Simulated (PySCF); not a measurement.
# GeSiH6 (SMILES [SiH3][GeH3]): MP2/STO-3G

What is the vertical ionisation energy of GeSiH6 at MP2/STO-3G? The job is set up through a Python script.

The results are computed with PySCF 2.14.0.

## Step 1: The structure to begin with

GeSiH6: 8 atoms, total charge 0, spin state singlet. SMILES: `[SiH3][GeH3]`. Geometry: relaxed at PBE0-D4/def2-TZVP.

Bond lengths: Si1–Ge2 2.378 Å, Si1–H3 1.487 Å, Si1–H4 1.487 Å, Si1–H5 1.487 Å, Ge2–H6 1.538 Å, Ge2–H7 1.538 Å, Ge2–H8 1.538 Å. Some angles: Si1–Ge2–H6 110.6°, Si1–Ge2–H7 110.6°, Si1–Ge2–H8 110.6°, Ge2–Si1–H3 110.1°, Ge2–Si1–H4 110.1°, Ge2–Si1–H5 110.1°, H6–Ge2–H7 108.3°, H6–Ge2–H8 108.3°, H7–Ge2–H8 108.3°, H3–Si1–H4 108.8°.

## Step 2: The energy at MP2/STO-3G

Input file start.xyz:

```xyz
8
GeH6Si
Si    -0.516700     0.386500    -1.010200
Ge     0.529700    -0.393800     0.977400
H     -1.894900     0.857200    -0.710900
H     -0.590800    -0.708400    -2.013300
H      0.260800     1.514500    -1.587400
H      0.619100     0.733600     2.019400
H      1.954300    -0.890500     0.679100
H     -0.269300    -1.556200     1.590100
```

Input file job.py:

```python
from pyscf import gto, mp

mol = gto.M(
    atom='start.xyz',
    spin=0,
    basis='sto-3g',
    verbose=4,
    max_memory=1860,
    charge=0,
)

mf = mol.RHF()
mf.conv_tol = 1e-10
mf.kernel()
if not mf.converged:
    mf = mf.newton().run(mf.mo_coeff, mf.mo_occ)

pt = mp.MP2(mf, frozen=14).run()
e_tot = pt.e_tot
print('Final energy', e_tot)
```

The run is started by

```bash
$ OMP_NUM_THREADS=1 python job.py
```

Log:

```text
PySCF version 2.14.0

[INPUT] num. atoms = 8
[INPUT] num. electrons = 52
[INPUT] charge = 0
[INPUT] spin (= nelec alpha-beta = 2S) = 0
[INPUT] symmetry False subgroup None
[INPUT] Mole.unit = angstrom
[INPUT] Symbol           X                Y                Z      unit          X                Y                Z       unit  Magmom
[INPUT]  1 Si    -0.516700000000   0.386500000000  -1.010200000000 AA   -0.976421488563   0.730379147144  -1.909001331036 Bohr   0.0
[INPUT]  2 Ge     0.529700000000  -0.393800000000   0.977400000000 AA    1.000987928182  -0.744174147854   1.847018314150 Bohr   0.0
[INPUT]  3 H     -1.894900000000   0.857200000000  -0.710900000000 AA   -3.580842033438   1.619873233977  -1.343406301953 Bohr   0.0
[INPUT]  4 H     -0.590800000000  -0.708400000000  -2.013300000000 AA   -1.116450194393  -1.338681986642  -3.804585606587 Bohr   0.0
[INPUT]  5 H      0.260800000000   1.514500000000  -1.587400000000 AA    0.492840573287   2.861990215654  -2.999751250135 Bohr   0.0
[INPUT]  6 H      0.619100000000   0.733600000000   2.019400000000 AA    1.169929443718   1.386303084981   3.816112935947 Bohr   0.0
[INPUT]  7 H      1.954300000000  -0.890500000000   0.679100000000 AA    3.693091765238  -1.682801113925   1.283313011192 Bohr   0.0
[INPUT]  8 H     -0.269300000000  -1.556200000000   1.590100000000 AA   -0.508903245345  -2.940791795048   3.004853510671 Bohr   0.0

nuclear repulsion = 172.848354276026
number of shells = 19
number of NR pGTOs = 99
number of NR cGTOs = 33
basis = sto-3g
ecp = {}

******** <class 'pyscf.scf.hf.RHF'> ********
method = RHF
initial guess = minao
damping factor = 0
level_shift factor = 0
DIIS = <class 'pyscf.scf.diis.CDIIS'>
diis_start_cycle = 1
diis_space = 8
diis_damp = 0
SCF conv_tol = 1e-10
SCF conv_tol_grad = None
SCF max_cycles = 50
direct_scf = True
direct_scf_tol = 1e-13
Set gradient conv threshold to 1e-05
Initial guess from minao.
init E= -2337.54661861768
  HOMO = -0.478139220634755  LUMO = 0.0861522234796802  gap/eV = 15.35515
cycle= 1 E= -2340.79767164259  delta_E= -3.25  |g|= 0.396  |ddm|= 2.77
  HOMO = -0.279826937459646  LUMO = 0.428660861725737  gap/eV = 19.27893
cycle= 2 E= -2340.86320817882  delta_E= -0.0655  |g|= 0.0381  |ddm|= 0.78
  HOMO = -0.321932568318625  LUMO = 0.403484671776354  gap/eV = 19.73961
cycle= 3 E= -2340.86388806058  delta_E= -0.00068  |g|= 0.00913  |ddm|= 0.0696
  HOMO = -0.323642425698315  LUMO = 0.402864472873147  gap/eV = 19.76926
cycle= 4 E= -2340.8639420258  delta_E= -5.4e-05  |g|= 0.000911  |ddm|= 0.025
  HOMO = -0.32325475615651  LUMO = 0.403307736416886  gap/eV = 19.77077
cycle= 5 E= -2340.86394252825  delta_E= -5.02e-07  |g|= 0.000173  |ddm|= 0.00223
  HOMO = -0.323283389817849  LUMO = 0.403271122775335  gap/eV = 19.77056
cycle= 6 E= -2340.86394254711  delta_E= -1.89e-08  |g|= 2.44e-05  |ddm|= 0.000445
  HOMO = -0.323283659868547  LUMO = 0.40327159137353  gap/eV = 19.77058
cycle= 7 E= -2340.86394254748  delta_E= -3.77e-10  |g|= 3.3e-06  |ddm|= 6.55e-05
  HOMO = -0.323283315276863  LUMO = 0.403271266469667  gap/eV = 19.77056
cycle= 8 E= -2340.86394254748  delta_E= 3.64e-12  |g|= 4.37e-07  |ddm|= 9.4e-06
  HOMO = -0.323283285291617  LUMO = 0.403271336085405  gap/eV = 19.77056
Extra cycle  E= -2340.86394254749  delta_E= -5.46e-12  |g|= 1.61e-07  |ddm|= 8.49e-07
converged SCF energy = -2340.86394254749

******** <class 'pyscf.mp.mp2.RMP2'> ********
nocc = 12, nmo = 19
frozen orbitals 14
E(RMP2) = -2340.94420397095  E_corr = -0.0802614234627675
E(SCS-RMP2) = -2340.95799221273  E_corr = -0.0940496652428373
E_corr(same-spin) = -0.00261235720671189
E_corr(oppo-spin) = -0.0776490662560556
Final energy -2340.944203970949
```

Wall time 0.83 s (1 thread of Arm Neoverse V1, shared host); peak memory 0.12 GiB.

## Step 3: The doublet cation, same level

Input file input.py:

```python
from pyscf import gto, mp

mol = gto.Mole()
mol.atom = '''
Si    -0.976421     0.730379    -1.909001
Ge     1.000988    -0.744174     1.847018
H     -3.580842     1.619873    -1.343406
H     -1.116450    -1.338682    -3.804586
H      0.492841     2.861990    -2.999751
H      1.169929     1.386303     3.816113
H      3.693092    -1.682801     1.283313
H     -0.508903    -2.940792     3.004854
'''
mol.max_memory = 1860
mol.basis = 'sto-3g'
mol.verbose = 3
mol.spin = 1
mol.charge = 1
mol.unit = 'bohr'
mol.build()

hf = mol.UHF()
hf.conv_tol = 1e-10
hf.kernel()
if not hf.converged:
    hf = hf.newton().run(hf.mo_coeff, hf.mo_occ)

pt = mp.MP2(hf, frozen=14).run()
etot = pt.e_tot
print('Final energy', etot)
```

The run is started by

```bash
$ OMP_NUM_THREADS=1 python input.py
```

Log:

```text
converged SCF energy = -2340.56087208921  <S^2> = 0.75239418  2S+1 = 2.0023927
E(UMP2) = -2340.64038480075  E_corr = -0.0795127115436763
E(SCS-UMP2) = -2340.65362146959  E_corr = -0.0927493803781793
Final energy -2340.640384800754
```

Run time: 0.84 s. Hardware: 1 thread of Arm Neoverse V1, shared host; peak memory 0.12 GiB.

## Step 4: Summary of results

At MP2/STO-3G, 14 core orbitals frozen:

```
                                                                  quantity           value
                                              singlet GeSiH6: total energy  -2340.94420 Eh
                      singlet GeSiH6: dipole moment (Hartree–Fock density)          0.21 D
                       singlet GeSiH6: HOMO energy (Hartree–Fock orbitals)        -8.80 eV
                       singlet GeSiH6: LUMO energy (Hartree–Fock orbitals)        10.97 eV
                     singlet GeSiH6: HOMO–LUMO gap (Hartree–Fock orbitals)        19.77 eV
              singlet GeSiH6: correlation energy (14 core orbitals frozen)       -80.3 mEh
                                              doublet cation: total energy  -2340.64038 Eh
doublet cation: HOMO energy (Hartree–Fock orbitals) (highest over α and β)       -17.14 eV
 doublet cation: LUMO energy (Hartree–Fock orbitals) (lowest over α and β)        -7.68 eV
              doublet cation: correlation energy (14 core orbitals frozen)       -79.5 mEh
                         doublet cation: ⟨S²⟩ of the reference determinant           0.752
                        vertical ionisation energy (to the doublet cation)        8.267 eV
```

In words: Removing an electron at fixed nuclei costs 8.27 eV (798 kJ/mol). In a minimal basis such a difference can be off by several eV, whatever the method. Mulliken charges (singlet GeSiH6) of the mean-field density run from -0.15 on H3 to +0.51 on Si1; they depend strongly on the basis.
